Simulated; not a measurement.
# AsSe2: a trial structure relaxed

Where does AsSe2 go from the start given, fluorite type (Fm-3m, No. 225)?

Computed with an electronic-structure code (DFT PBE, scalar-relativistic, plane waves, PAW, unless a step's input says otherwise).

### Step 1. Starting point

It takes space group Fm-3m (No. 225, cubic). Conventional cell: a = 6.589 Å, b = 6.589 Å, c = 6.589 Å, α = 90.00°, β = 90.00°, γ = 90.00°. As (site symmetry m-3m) is surrounded by 8 Se at 2.85 Å. Around Se (site symmetry -43m) lie 4 As at 2.85 Å.

Coordinates:

```cif
data_structure
_symmetry_space_group_name_H-M 'Fm-3m'
_symmetry_Int_Tables_number 225
_cell_length_a 6.5889
_cell_length_b 6.5889
_cell_length_c 6.5889
_cell_angle_alpha 90.000
_cell_angle_beta 90.000
_cell_angle_gamma 90.000
_cell_volume 286.04
loop_
_atom_site_label
_atom_site_type_symbol
_atom_site_symmetry_multiplicity
_atom_site_Wyckoff_symbol
_atom_site_fract_x
_atom_site_fract_y
_atom_site_fract_z
_atom_site_occupancy
As1 As 4 a 0.00000 0.00000 0.00000 1
Se1 Se 8 c 0.25000 0.75000 0.75000 1
```

### Step 2. Quick check of gap, pressure and forces

Contents of input.yaml:

```yaml
crystal:
  lattice:
    - [0.0, 3.2944261381, 3.2944261381]
    - [3.2944261381, 0.0, 3.2944261381]
    - [3.2944261381, 3.2944261381, 0.0]
  atoms:
    - { symbol: As, position: [0.0, 0.0, 0.0] }
    - { symbol: Se, position: [0.25, 0.25, 0.25] }
    - { symbol: Se, position: [0.75, 0.75, 0.75] }
basis:
  ecutwfc: 420
kpoints:
  mp_grid: { grid: [6, 6, 6] }
hamiltonian:
  xc: pbe
scf:
  occupations: { method: gaussian, width: 0.1 }
  lower_state_search: "off"
output:
  forces: true
  stress: true
  eigenvalues: true
```

The run is started by

```bash
> dft run input.yaml --threads 1 --pin off --max-ram 2560MiB --backend cpu --events-out ev --progress --plain --runs-dir out
```

The program printed, shortened:

```text
Warning: RAYON_NUM_THREADS=1 ignored (pool sized by the plan → 1); use --threads N
[...]
Pseudopotentials: kind: paw
Pseudopotential: As, paw, valence charge 15, recommended cutoff 420 eV (normal), As.paw
Pseudopotential: Se, paw, valence charge 16, recommended cutoff 420 eV (normal), Se.paw
Functional definition: PBE
[...]
Crystal: 3 atoms, lattice volume = 71.510 Å³
Basis set: ecut = 420 eV, 1411 PW (Γ), exchange–correlation on 64×64×64 points (8 copies of the dense FFT grid, shifted against one another)
Bands: 29, of which v1, the nominal top of the filled ones, is band 24 counted from 1 (23 counted from 0)
Symmetry: 48 space group operations
Space group: Fm-3m (ITA 225), of the structure as read, at distance tolerance 4.2e-5 Å
k-points: 16 of 216
[...]
SCF iter   1: F=—  HF=-15793.352791 eV  |F-HF|=—  |Δ(HF+E_count)|=         —  Δρ=2.40e-3  dr2=9.17e-3  ethr=1.77e-3  ⟨swp⟩=5.7  Hψ=1838  notcnv=0
[...]
SCF iter   6: F=-15793.351361 eV  HF=-15793.351361 eV  |F-HF|=8.68e-9  |Δ(HF+E_count)|=   7.19e-7  Δρ=3.86e-6  dr2=1.28e-8  ethr=2.13e-10  ⟨swp⟩=8.1  Hψ=2133  notcnv=0
[...]
SCF converged after 6 iterations
Free energy (F): -15793.351361 eV
[...]
E sigma→0 (E₀):  -15793.347274 eV
Entropy (-TS):   -0.008174 eV (-2.725 meV/atom)
Fermi energy:    8.808023 eV
[...]
--- Forces (eV/Å), atoms counted from 1 ---
  atom   1  As    -0.00000000     0.00000000    -0.00000000
  atom   2  Se     0.00000000    -0.00000000     0.00000000
  atom   3  Se    -0.00000000     0.00000000     0.00000000
[...]
--- Stress (GPa, compression-positive) ---
       -0.172100       0.000000      -0.000000
       -0.000000      -0.172100       0.000000
       -0.000000       0.000000      -0.172100
  P = ⅓ Tr σ = -0.1721 GPa (-1.721 kbar)
--- Band table (eV; the first three rows and the last of 16) ---
[...]
```

It took 1.8 s on 1 thread of Intel Xeon Platinum 8488C (Sapphire Rapids), shared host; peak memory 0.38 GiB.

The probe gives pressure -0.2 GPa, largest force 0.00 eV/Å, gap on this mesh none (metal). The gap decides the next run's mesh: 12×12×12 points.

### Step 3. Full relaxation

Changes to input.yaml since step 2:

```diff
@@ -12,3 +12,3 @@
 kpoints:
-  mp_grid: { grid: [6, 6, 6] }
+  mp_grid: { grid: [12, 12, 12] }
 hamiltonian:
@@ -17,3 +17,2 @@
   occupations: { method: gaussian, width: 0.1 }
-  lower_state_search: "off"
 output:
@@ -22 +21,6 @@
   eigenvalues: true
+relax:
+  adjacent_minimum: "off"
+  f_tol: 0.01
+  max_steps: 80
+  cell: { stress_tol: 0.05 }
```

The run is started by

```bash
> dft run input.yaml --threads 1 --pin off --max-ram 2560MiB --backend cpu --events-out ev --progress --plain --runs-dir out
```

The program printed:

```text
Warning: RAYON_NUM_THREADS=1 ignored (pool sized by the plan → 1); use --threads N
Engine: dft, x86_64-unknown-linux-gnu
[... 4 set-up lines as earlier in the session ...]
  parameter kappa = 0.804
  parameter beta = 0.06672455060314922
  exchange = pbe_x(kappa = kappa, mu = beta*pi^2/3)
  correlation = pbe_c(beta = beta)
Crystal: 3 atoms, lattice volume = 71.510 Å³
Basis set: ecut = 420 eV, 1411 PW (Γ), exchange–correlation on 64×64×64 points (8 copies of the dense FFT grid, shifted against one another)
Bands: 29, of which v1, the nominal top of the filled ones, is band 24 counted from 1 (23 counted from 0)
[... 2 set-up lines as earlier in the session ...]
k-points: 72 of 1728
Non-local potential: As, projectors of the file, l = 0: 2, l = 1: 2, l = 2: 3, l = 3: 1
Non-local potential: Se, projectors of the file, l = 0: 2, l = 1: 2, l = 2: 3, l = 3: 1
PAW form: soft (Blöchl's): semilocal exchange-correlation on the pseudo side does not see the compensation charge
PAW one-centre angular grid: As, 590 points (default); XC on 64 Gauss nodes
PAW one-centre angular grid: Se, 590 points (default); XC on 64 Gauss nodes
Initial density: superposition of atomic densities (neutral atoms: chi_scale 0, normalization atom), corrected by the library's trained network
Initial wavefunctions: pseudopotential atomic-orbital guess
Functional: x = pbe(κ = 0.804, μ = 0.2195149727645171), c = pbe(β = 0.06672455060314922)
SCF iter   1: F=—  HF=-15793.347992 eV  |F-HF|=—  |Δ(HF+E_count)|=         —  Δρ=2.24e-3  dr2=7.77e-3  ethr=1.77e-3  ⟨swp⟩=5.6  Hψ=8309  notcnv=0
preconditioner: auto → Kerker (q_TF=auto, 2.544 Å⁻¹)  [metal: Δε(μ)=0.048 eV  Ē_g=9.952 eV  σ=0.100 eV  W_gap=0.26  n_scr=14 (ndim 8)  ℏωp=18.1 eV  f_vac=0.085  D(μ)=0.99/eV (n_scr^D=0)]
SCF iter   2: F=—  HF=-15793.346501 eV  |F-HF|=—  |Δ(HF+E_count)|=   1.49e-3  Δρ=1.04e-3  dr2=1.55e-3  ethr=1.65e-5  ⟨swp⟩=1.8  Hψ=2943  notcnv=0
SCF iter   3: F=—  HF=-15793.346713 eV  |F-HF|=—  |Δ(HF+E_count)|=   2.12e-4  Δρ=4.01e-4  dr2=2.20e-4  ethr=3.31e-6  ⟨swp⟩=2.2  Hψ=3613  notcnv=0
SCF iter   4: F=—  HF=-15793.346789 eV  |F-HF|=—  |Δ(HF+E_count)|=   7.61e-5  Δρ=2.22e-4  dr2=6.46e-5  ethr=4.68e-7  ⟨swp⟩=3.0  Hψ=3732  notcnv=0
SCF iter   5: F=—  HF=-15793.346860 eV  |F-HF|=—  |Δ(HF+E_count)|=   7.12e-5  Δρ=9.22e-5  dr2=1.38e-5  ethr=1.37e-7  ⟨swp⟩=2.3  Hψ=2965  notcnv=0
SCF iter   6: F=—  HF=-15793.346874 eV  |F-HF|=—  |Δ(HF+E_count)|=   1.39e-5  Δρ=4.28e-5  dr2=2.33e-6  ethr=2.95e-8  ⟨swp⟩=2.0  Hψ=3001  notcnv=0  defer=1
SCF iter   7: F=—  HF=-15793.346878 eV  |F-HF|=—  |Δ(HF+E_count)|=   4.12e-6  Δρ=1.62e-5  dr2=1.84e-7  ethr=4.95e-9  ⟨swp⟩=2.0  Hψ=3659  notcnv=0  defer=1
SCF iter   8: F=-15793.346878 eV  HF=-15793.346878 eV  |F-HF|=1.73e-8  |Δ(HF+E_count)|=   1.25e-7  Δρ=4.51e-6  dr2=1.29e-8  ethr=2.13e-10  ⟨swp⟩=8.2  Hψ=9644  notcnv=0
SCF 1 converged in 8 iterations: F = -15793.346878 eV  dr2 = 1.29e-8
relax step   1: F+E_penalty+E_count = -15793.34687794 eV  Δ(F+E_penalty+E_count) = +0.000e0 eV  max|allowed force component| = 5.397e-18 eV/Å  Δτ_max = 0.0000 Å  P = -0.099 GPa  Ω = 71.510 Å³  (8 SCF iters, dr2 threshold 1.00e-7 eV, accepted)
Crystal: 3 atoms, lattice volume = 71.337 Å³
Initial density: handed on by an earlier stage of this run
Initial wavefunctions: those handed on with the density
iter 1 solved again at ethr=2.35e-8 eV; its pass at ethr=3.10e-3 eV (dr2=1.10e-5 eV) is discarded
SCF iter   1: F=—  HF=-15793.346925 eV  |F-HF|=—  |Δ(HF+E_count)|=         —  Δρ=7.94e-5  dr2=1.06e-5  ethr=2.35e-8  ⟨swp⟩=2.0  Hψ=9636  notcnv=0
preconditioner: auto → Kerker (q_TF=auto, 2.545 Å⁻¹)  [metal: Δε(μ)=0.007 eV  Ē_g=9.950 eV  σ=0.100 eV  W_gap=0.04  n_scr=14 (ndim 8)  ℏωp=18.1 eV  f_vac=0.085  D(μ)=0.98/eV (n_scr^D=0)]
SCF iter   2: F=—  HF=-15793.346918 eV  |F-HF|=—  |Δ(HF+E_count)|=   6.27e-6  Δρ=4.33e-5  dr2=3.04e-6  ethr=2.26e-8  ⟨swp⟩=1.0  Hψ=2092  notcnv=0
SCF iter   3: F=—  HF=-15793.346918 eV  |F-HF|=—  |Δ(HF+E_count)|=   7.31e-7  Δρ=1.77e-5  dr2=4.91e-7  ethr=6.46e-9  ⟨swp⟩=2.4  Hψ=3013  notcnv=0
SCF iter   4: F=—  HF=-15793.346918 eV  |F-HF|=—  |Δ(HF+E_count)|=   1.32e-7  Δρ=9.10e-6  dr2=1.38e-7  ethr=1.05e-9  ⟨swp⟩=2.0  Hψ=2936  notcnv=0
SCF iter   5: F=-15793.346918 eV  HF=-15793.346918 eV  |F-HF|=2.58e-8  |Δ(HF+E_count)|=   3.66e-9  Δρ=3.60e-6  dr2=1.74e-8  ethr=5.17e-11  ⟨swp⟩=3.0  Hψ=7310  notcnv=0
SCF 2 converged in 5 iterations: F = -15793.346918 eV  dr2 = 1.74e-8
relax step   2: F+E_penalty+E_count = -15793.34691761 eV  Δ(F+E_penalty+E_count) = -3.967e-5 eV  max|allowed force component| = 8.481e-17 eV/Å  Δτ_max = 0.0000 Å  P = +0.051 GPa  Ω = 71.337 Å³  energy of the carried Pulay correction = +1.396e-5 eV  (5 SCF iters, dr2 threshold 2.43e-8 eV, accepted)
Crystal: 3 atoms, lattice volume = 71.396 Å³
iter 1 solved again at ethr=2.58e-9 eV; its pass at ethr=3.10e-3 eV (dr2=1.21e-6 eV) is discarded
SCF iter   1: F=—  HF=-15793.346927 eV  |F-HF|=—  |Δ(HF+E_count)|=         —  Δρ=2.70e-5  dr2=1.17e-6  ethr=2.58e-9  ⟨swp⟩=2.0  Hψ=9646  notcnv=0
preconditioner: auto → Kerker (q_TF=auto, 2.545 Å⁻¹)  [metal: Δε(μ)=0.009 eV  Ē_g=9.947 eV  σ=0.100 eV  W_gap=0.05  n_scr=14 (ndim 8)  ℏωp=18.1 eV  f_vac=0.085  D(μ)=0.98/eV (n_scr^D=0)]
SCF iter   2: F=—  HF=-15793.346922 eV  |F-HF|=—  |Δ(HF+E_count)|=   4.54e-6  Δρ=1.48e-5  dr2=3.11e-7  ethr=2.49e-9  ⟨swp⟩=1.1  Hψ=2191  notcnv=0
SCF iter   3: F=—  HF=-15793.346922 eV  |F-HF|=—  |Δ(HF+E_count)|=   6.35e-8  Δρ=5.75e-6  dr2=4.12e-8  ethr=6.62e-10  ⟨swp⟩=2.3  Hψ=3017  notcnv=0
SCF iter   4: F=—  HF=-15793.346922 eV  |F-HF|=—  |Δ(HF+E_count)|=   1.05e-8  Δρ=2.66e-6  dr2=9.44e-9  ethr=8.77e-11  ⟨swp⟩=2.0  Hψ=3021  notcnv=0
SCF iter   5: F=-15793.346922 eV  HF=-15793.346922 eV  |F-HF|=8.06e-10  |Δ(HF+E_count)|=   1.34e-9  Δρ=8.78e-7  dr2=1.10e-9  ethr=1.41e-11  ⟨swp⟩=4.0  Hψ=6360  notcnv=0
SCF 3 converged in 5 iterations: F = -15793.346922 eV  dr2 = 1.10e-9
relax step   3: F+E_penalty+E_count = -15793.34692238 eV  Δ(F+E_penalty+E_count) = -4.777e-6 eV  max|allowed force component| = 3.701e-17 eV/Å  Δτ_max = 0.0000 Å  P = -0.000 GPa  Ω = 71.396 Å³  energy of the carried Pulay correction = +9.173e-6 eV  (5 SCF iters, dr2 threshold 6.63e-9 eV, accepted)
Initial wavefunctions: pseudopotential atomic-orbital guess (no wavefunctions were taken with the density)
iter 1 solved again at ethr=2.95e-8 eV; its pass at ethr=3.10e-3 eV (dr2=1.39e-5 eV) is discarded
SCF iter   1: F=—  HF=-15793.346917 eV  |F-HF|=—  |Δ(HF+E_count)|=         —  Δρ=1.02e-6  dr2=1.12e-9  ethr=2.95e-8  ⟨swp⟩=3.0  Hψ=13912  notcnv=0
eigensolver tolerance schedule: the retry pair's looser diagonalisation over-reported the residual by 12441.39 of it (diagonalisation noise at 0.13 of the residual, at the tolerance the schedule requests for it); recorded, not acted on — ethr = c·dr2/N_el stays at c = 1.0e-1
preconditioner: auto → Kerker (q_TF=auto, 2.545 Å⁻¹)  [metal: Δε(μ)=0.008 eV  Ē_g=9.947 eV  σ=0.100 eV  W_gap=0.05  n_scr=14 (ndim 8)  ℏωp=18.1 eV  f_vac=0.085  D(μ)=0.98/eV (n_scr^D=0)]
SCF iter   2: F=—  HF=-15793.346913 eV  |F-HF|=—  |Δ(HF+E_count)|=   4.37e-6  Δρ=8.51e-7  dr2=9.10e-10  ethr=2.37e-12  ⟨swp⟩=2.7  Hψ=4193  notcnv=0
SCF iter   3: F=—  HF=-15793.346913 eV  |F-HF|=—  |Δ(HF+E_count)|=  2.55e-10  Δρ=6.01e-7  dr2=5.80e-10  ethr=1.94e-12  ⟨swp⟩=1.0  Hψ=2088  notcnv=0
SCF iter   4: F=—  HF=-15793.346913 eV  |F-HF|=—  |Δ(HF+E_count)|=  4.93e-10  Δρ=2.29e-7  dr2=7.07e-11  ethr=1.23e-12  ⟨swp⟩=2.0  Hψ=2701  notcnv=0
SCF iter   5: F=-15793.346913 eV  HF=-15793.346913 eV  |F-HF|=3.64e-12  |Δ(HF+E_count)|=  1.09e-10  Δρ=7.66e-8  dr2=8.45e-12  ethr=1.00e-12  ⟨swp⟩=5.5  Hψ=8581  notcnv=0
SCF 4 converged in 5 iterations: F = -15793.346913 eV  dr2 = 8.45e-12
relax step   4: F+E_penalty+E_count = -15793.34691306 eV  Δ(F+E_penalty+E_count) = +9.327e-6 eV  max|allowed force component| = 4.086e-17 eV/Å  Δτ_max = 0.0000 Å  P = -0.000 GPa  Ω = 71.396 Å³  stress off target by 2.83e-5 GPa  SCF on the basis re-selected at this cell (its energy is not comparable with the rows above)  (5 SCF iters)
basis re-selected at this cell: Δ(F+E_penalty+E_count) = +9.327e-6 eV, ΔP = +0.000 GPa vs the last step (what re-selecting the basis moved, of the pressure what is left beyond the Pulay correction that the steps carried, after the strain that the cell walked since its last selection, with what the two solves' SCF thresholds leave and, on support functions, any second-order correction that the steps lacked; it is no measure of the basis error at this ecutwfc). This SCF's stress stands 2.83e-5 GPa from its target on what of the cell is left free (relax.cell.stress_tol is 5.00e-2 GPa) and its largest allowed force component is 4.09e-17 eV/Å (relax.f_tol is 1.00e-2 eV/Å): within both
SCF converged after 5 iterations
Free energy (F): -15793.346913 eV
Harris-Foulkes:  -15793.346913 eV  (|F-HF|=3.64e-12)
Internal energy: -15793.342018 eV  (E = F + TS)
E sigma→0 (E₀):  -15793.344466 eV
Entropy (-TS):   -0.004895 eV (-1.632 meV/atom)
Fermi energy:    8.783843 eV
--- Per-component energies (eV) ---
  E_band       = -1012.668936
  E_kinetic    = 334.728237
  E_local      = -6472.620371  (includes V_loc(G=0)·N_el)
  E_nonlocal   = -1860.893799
  E_hartree    = 3294.306243
  E_xc         = -285.902860
  E_vxc        = -273.118491  (∫ρ·V_xc dr)
  E_paw        = -5656.913098  (= ΣΔE_a)
  E_vpaw       = 670.624167  (= ΣTr[D̂ρ^β])
  E_aug_tail   = -0.001176  (compensation charges beyond the density's cutoff)
  E_ewald      = -5146.045193
  E_smearing   = -0.004895  (= −TS)
  E_closure    = 0.000000  (closes the sum)
  Σ components = -15793.346913   (vs F -15793.346913, Δ=0.00e0)
--- Forces (eV/Å), atoms counted from 1 ---
  atom   1  As    -0.00000000     0.00000000     0.00000000
  atom   2  Se     0.00000000    -0.00000000    -0.00000000
  atom   3  Se    -0.00000000     0.00000000     0.00000000
  max |Σ_I F_I| component: 1.39e-17 eV/Å
--- Stress (GPa, compression-positive) ---
       -0.000028      -0.000000      -0.000000
        0.000000      -0.000028      -0.000000
        0.000000      -0.000000      -0.000028
  P = ⅓ Tr σ = -0.0000 GPa (-0.000 kbar)
--- Band table (eV; the first three rows and the last of 72) ---
  k-point 0: bands = ["-39.0538", "-39.0538", "-39.0529", "-39.0529", "-39.0529", "-39.0510", "-39.0510", "-39.0510", "-39.0478", "-39.0478", "-27.7783", "-27.7783", "-27.7767", "-27.7767", "-27.7767", "-6.2704", "-2.5190", "0.5881", "5.5689", "5.5689", "5.5689", "6.1422", "6.1422", "6.1422", "10.0668", "10.0668", "10.0668", "14.4618", "14.4618"]
  k-point 1: bands = ["-39.0537", "-39.0537", "-39.0528", "-39.0528", "-39.0528", "-39.0511", "-39.0511", "-39.0511", "-39.0479", "-39.0479", "-27.7783", "-27.7783", "-27.7767", "-27.7767", "-27.7767", "-6.2159", "-2.5742", "0.4526", "5.2313", "5.4295", "5.4295", "6.2667", "6.2667", "6.7587", "10.0101", "10.0650", "10.0650", "14.6802", "14.6802"]
  k-point 2: bands = ["-39.0534", "-39.0534", "-39.0527", "-39.0527", "-39.0527", "-39.0511", "-39.0511", "-39.0511", "-39.0482", "-39.0482", "-27.7783", "-27.7783", "-27.7767", "-27.7767", "-27.7767", "-6.0541", "-2.7398", "0.0979", "5.0239", "5.1922", "5.1922", "6.4417", "6.4417", "7.6671", "9.9717", "10.1235", "10.1235", "15.2634", "15.2634"]
  k-point 71: bands = ["-39.0525", "-39.0525", "-39.0525", "-39.0524", "-39.0519", "-39.0519", "-39.0514", "-39.0514", "-39.0492", "-39.0492", "-27.7783", "-27.7783", "-27.7767", "-27.7767", "-27.7764", "-4.0008", "-4.0008", "-2.5247", "2.9831", "5.3072", "5.3072", "6.8303", "9.2993", "9.5572", "10.4064", "11.3933", "11.3933", "15.9022", "17.4361"]
--- Relaxed structure (3 steps of the walk, 3 accepted, 1 SCFs on fresh bases) ---
  F+E_penalty+E_count = -15793.34691306 eV   max|allowed force component| = 4.086e-17 eV/Å   (the final SCF, on the basis selected at the relaxed cell)
  cell:  # Å, volume = 71.3961 Å³
    - [1.146458707401507e-34, 3.2926693444682575, 3.2926693444682575]
    - [3.2926693444682575, -6.751367943586657e-34, 3.2926693444682575]
    - [3.2926693444682575, 3.2926693444682575, 0.0]
  atoms:
    - { symbol: As, position: [8.677694206398463e-35, -5.886622970422348e-35, -3.6131685818454414e-35] }
    - { symbol: Se, position: [0.25, 0.25, 0.25] }
    - { symbol: Se, position: [0.75, 0.75, 0.75] }
```

It took 26 s on 1 thread of Intel Xeon Platinum 8488C (Sapphire Rapids), shared host; peak memory 0.48 GiB.

Step by step:

| step | E - E(step 1) (eV/cell) | largest force component (eV/Å) | pressure (GPa) | volume (Å³) |
| --- | --- | --- | --- | --- |
| 1 | 0.0000 | 0.0000 | -0.10 | 71.51 |
| 2 | 0.0000 | 0.0000 | 0.05 | 71.34 |
| 3 | 0.0000 | 0.0000 | 0.00 | 71.40 |
| 4 | 0.0000 | 0.0000 | 0.00 | 71.40 |

Step 1 is the start. Step 4 repeats the geometry before it on a plane-wave basis chosen anew for that cell, so its energy need not be comparable with the rows above.

Lengths and angles in the start's conventional setting:

|  | before | after | change |
| --- | --- | --- | --- |
| a (Å) | 6.589 | 6.585 | -0.1 % |
| b (Å) | 6.589 | 6.585 | -0.1 % |
| c (Å) | 6.589 | 6.585 | -0.1 % |
| volume (Å³/atom) | 23.84 | 23.80 | -0.2 % |
| shortest distance (Å) | 2.853 | 2.852 | -0.1 % |
| space group (0.01 Å) | Fm-3m | Fm-3m | same |

Forces and stress were held to the start's 48 operations: a distortion of lower symmetry was not tested.

### Step 4. Results

Formation energies count from the elements, computed with the same settings in runs not shown here.

| quantity | value |
| --- | --- |
| cell (conventional) | a = 6.585 Å, b = 6.585 Å, c = 6.585 Å, α = 90.00°, β = 90.00°, γ = 90.00° |
| space group | Fm-3m (No. 225) |
| volume | 23.80 Å³/atom |
| gap on the mesh | none (metal) |
| formation energy from the elements | +0.317 eV/atom |

In words: The space group stayed Fm-3m, and from the first guess the volume went from 23.84 to 23.80 Å³/atom. The formation energy of +0.32 eV/atom is positive, so the elements lie lower than this structure; another structure of the compound can lie lower. Spin polarisation is off in the runs that give these values; a magnetic solution could lie lower.
